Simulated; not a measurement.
# C2H4B2ClN: geometry optimisation, by script

What geometry does C2H4B2ClN take? A script is to give a geometry optimisation; the system is C2H4B2ClN. SMILES: BNB(Cl)C#C.

All numbers are computed with an electronic-structure code, driven from Python. Level of theory: B3LYP+D3(BJ)/cc-pVDZ.

## Step 1: The structure

Bond lengths: B1–N2 1.523 Å, N2–B3 1.527 Å, B3–Cl4 1.846 Å, B3–C5 1.538 Å, C5–C6 1.205 Å, B1–H7 1.183 Å, B1–H8 1.181 Å, N2–H9 1.045 Å, C6–H10 1.058 Å. Angles: B1–N2–B3 108.0°, B1–N2–H9 106.4°, B3–N2–H9 108.3°, N2–B1–H7 120.5°, N2–B1–H8 119.7°, H7–B1–H8 119.4°, N2–B3–Cl4 120.1°, N2–B3–C5 120.6°, Cl4–B3–C5 119.2°, B3–C5–C6 180.0°, C5–C6–H10 180.0°.

No structure file is read: the coordinates are typed or built in the script.

## Step 2: The script

opt_c2h4b2cln.py reads:

```python
'''Relax the C2H4B2ClN molecule.'''

import logging
import sys

import dft as az
import numpy as np

logging.basicConfig(stream=sys.stdout, format='%(levelname)s %(message)s')
logger = logging.getLogger('dft_job')
logger.setLevel(logging.INFO)

molecule = (
    az.Crystal.molecule()
    .atom('B', (-1.8739, 0.4873, 0.3964))
    .atom('N', (-0.9955, -0.7402, 0.1903))
    .atom('B', (0.1419, -0.3536, -0.7525))
    .atom('Cl', (-0.175, -0.1858, -2.5635))
    .atom('C', (1.5738, -0.1762, -0.2212))
    .atom('C', (2.6958, -0.0368, 0.1961))
    .atom('H', (-1.4309, 1.4671, 0.8903))
    .atom('H', (-3.0326, 0.4213, 0.178))
    .atom('H', (-0.5845, -0.9687, 1.1236))
    .atom('H', (3.681, 0.0856, 0.5625))
)

calculation = (
    molecule.calculation()
    .basis(gaussian='cc-pVDZ')
    .functional('b3lyp', dispersion='d3bj')
)
symbols = [site.symbol for site in molecule.cartesian_sites]
start = np.array([site.position_ang for site in molecule.cartesian_sites], dtype=float)
def progress(event):
    if event['event'] == 'relax_step':
        row = event['data']
        logger.info(f'step {row["step"]:3d}  E = {row["lagrangian_ev"]:.6f} eV  max force {row["allowed_force_max_ev_ang"]:.4f} eV/A')


rep = calculation.relax(force_tolerance=0.01, max_steps=100).session().plan().execute(on_event=progress).report
end = np.array(rep['positions_ang'])

logger.info(f'E = {rep["free_energy_ev"]:.6f} eV = {rep["free_energy_ev"] / 27.211386246:.7f} Ha')
print('converged:', rep['converged'], ' doubts:', rep['published_state_doubts'] or 'none')

logger.info('bond        before    after (A)')
for i, j in [(0, 1), (0, 6), (0, 7), (1, 2), (1, 8), (2, 3), (2, 4), (4, 5), (5, 9)]:
    d0, d1 = (np.linalg.norm(xyz[i] - xyz[j]) for xyz in (start, end))
    print(f'{symbols[i]}{i}-{symbols[j]}{j}'.ljust(10), f'{d0:8.4f} {d1:8.4f}')

charges = rep['charge_distribution']
dipole = np.array(charges['dipole_moment_e_ang']) * 4.803205
logger.info('dipole (D): {:.3f} {:.3f} {:.3f}, length {:.3f}'.format(*dipole, np.linalg.norm(dipole)))
logger.info('atom  Mulliken   Lowdin')
for symbol, m, l in zip(symbols, charges['mulliken_charges_e'], charges['lowdin_charges_e']):
    logger.info(f'{symbol:4s} {m:9.3f} {l:8.3f}')
```

## Step 3: The calls as engine input

The engine receives this input:

```yaml
crystal:
  periodic: [false, false, false]
  atoms:
    - { symbol: B, position_ang: [-1.8739, 0.4873, 0.3964] }
    - { symbol: "N", position_ang: [-0.9955, -0.7402, 0.1903] }
    - { symbol: B, position_ang: [0.1419, -0.3536, -0.7525] }
    - { symbol: Cl, position_ang: [-0.175, -0.1858, -2.5635] }
    - { symbol: C, position_ang: [1.5738, -0.1762, -0.2212] }
    - { symbol: C, position_ang: [2.6958, -0.0368, 0.1961] }
    - { symbol: H, position_ang: [-1.4309, 1.4671, 0.8903] }
    - { symbol: H, position_ang: [-3.0326, 0.4213, 0.178] }
    - { symbol: H, position_ang: [-0.5845, -0.9687, 1.1236] }
    - { symbol: H, position_ang: [3.681, 0.0856, 0.5625] }
basis:
  gaussian:
    orbitals: cc-pVDZ
hamiltonian:
  xc: b3lyp
  dispersion: d3bj
relax:
  f_tol: 0.01
  max_steps: 100
```

## Step 4: The run

Launch:

```
> python opt_c2h4b2cln.py
```

The program printed:

```text
INFO step   1  E = -17505.368249 eV  max force 1.8745 eV/A
INFO step   2  E = -17505.744081 eV  max force 1.4509 eV/A
INFO step   3  E = -17506.006235 eV  max force 0.8619 eV/A
INFO step   4  E = -17506.241838 eV  max force 0.7971 eV/A
INFO step   5  E = -17506.463369 eV  max force 0.6466 eV/A
INFO step   6  E = -17506.644205 eV  max force 0.5304 eV/A
INFO step   7  E = -17506.797147 eV  max force 0.5729 eV/A
INFO step   8  E = -17506.919111 eV  max force 0.4075 eV/A
INFO step   9  E = -17507.008074 eV  max force 0.2187 eV/A
INFO step  10  E = -17507.052784 eV  max force 0.1524 eV/A
INFO step  11  E = -17507.056065 eV  max force 0.5803 eV/A
INFO step  12  E = -17507.063684 eV  max force 0.0900 eV/A
INFO step  13  E = -17507.064161 eV  max force 0.0125 eV/A
INFO step  14  E = -17507.064207 eV  max force 0.0055 eV/A
INFO E = -17507.064479 eV = -643.3727529 Ha
converged: True  doubts: none
INFO bond        before    after (A)
B0-N1        1.5234   1.4210
B0-H6        1.1833   1.2043
B0-H7        1.1809   1.1990
N1-B2        1.5271   1.4274
N1-H8        1.0451   1.0184
B2-Cl3       1.8462   1.7773
B2-C4        1.5376   1.5240
C4-C5        1.2052   1.2182
C5-H9        1.0582   1.0736
INFO dipole (D): 1.617 0.027 1.994, length 2.568
INFO atom  Mulliken   Lowdin
INFO B       -0.027   -0.268
INFO N        0.154    0.561
INFO B       -0.003   -0.845
INFO Cl      -0.110    0.453
INFO C        0.116    0.030
INFO C       -0.139    0.027
INFO H       -0.052   -0.018
INFO H       -0.037   -0.012
INFO H        0.097    0.046
INFO H        0.000    0.026
```

It took 94 s on 1 thread of Arm Neoverse V1, shared host; peak memory 0.31 GiB.

Lines on the test bed's own set-up are left out of the output.

## Step 5: What the engine kept of the run

From the engine's report, whether the script printed it or not:

```csv
item,value
SCF cycles in all,126
orbitals,108
total energy (eV),-17507.06448
```

## Step 6: Path of the relaxation

Relaxation path:

| step | E - E(step 1) (eV) | largest force component (eV/Å) |
| --- | --- | --- |
| 1 | 0.0000 | 1.8745 |
| 2 | -0.3758 | 1.4509 |
| 3 | -0.6380 | 0.8619 |
| 4 | -0.8736 | 0.7971 |
| 5 | -1.0951 | 0.6466 |
| 6 | -1.2760 | 0.5304 |
| 7 | -1.4289 | 0.5729 |
| 8 | -1.5509 | 0.4075 |
| 9 | -1.6398 | 0.2187 |
| 10 | -1.6845 | 0.1524 |
| 11 | -1.6878 | 0.5803 |
| 12 | -1.6954 | 0.0900 |
| 13 | -1.6959 | 0.0125 |
| 14 | -1.6960 | 0.0055 |

Step 1 is the start.

Before: Bond lengths: B1–N2 1.523 Å, N2–B3 1.527 Å, B3–Cl4 1.846 Å, B3–C5 1.538 Å, C5–C6 1.205 Å, B1–H7 1.183 Å, B1–H8 1.181 Å, N2–H9 1.045 Å, C6–H10 1.058 Å. Angles: B1–N2–B3 108.0°, B1–N2–H9 106.4°, B3–N2–H9 108.3°, N2–B1–H7 120.5°, N2–B1–H8 119.7°, H7–B1–H8 119.4°, N2–B3–Cl4 120.1°, N2–B3–C5 120.6°, Cl4–B3–C5 119.2°, B3–C5–C6 180.0°, C5–C6–H10 180.0°.

After: Bond lengths: B1–N2 1.421 Å, N2–B3 1.427 Å, B3–Cl4 1.777 Å, B3–C5 1.524 Å, C5–C6 1.218 Å, B1–H7 1.204 Å, B1–H8 1.199 Å, N2–H9 1.018 Å, C6–H10 1.074 Å. Angles: B1–N2–B3 130.7°, B1–N2–H9 116.1°, B3–N2–H9 113.2°, N2–B1–H7 118.1°, N2–B1–H8 119.7°, H7–B1–H8 122.2°, N2–B3–Cl4 121.2°, N2–B3–C5 120.2°, Cl4–B3–C5 118.6°, B3–C5–C6 179.2°, C5–C6–H10 179.3°.

## Step 7: Summary of results

| quantity | value |
| --- | --- |
| total energy | -17507.0645 eV |
| dipole moment | 2.57 D |
| moves of the relaxation | 13 |
| energy gained | 1.696 eV |
| last largest force component | 0.0055 eV/Å |

The relaxation took 13 moves; the largest shift is 1.639 Å, of atom 7 (H). So large a move can change the bonding: the results belong to the relaxed structure. What to keep in mind:
- The end point is the stationary point reached from this start; no frequency run checks that it is a minimum, and the basis set is modest.
- The Löwdin charges here are taken after orthogonalising the functions within each atom; they differ from plain Löwdin charges, and their signs can be unphysical.
- b3lyp holds the VWN-RPA fit, as in Gaussian; the form of ORCA and Turbomole is b3lyp5.
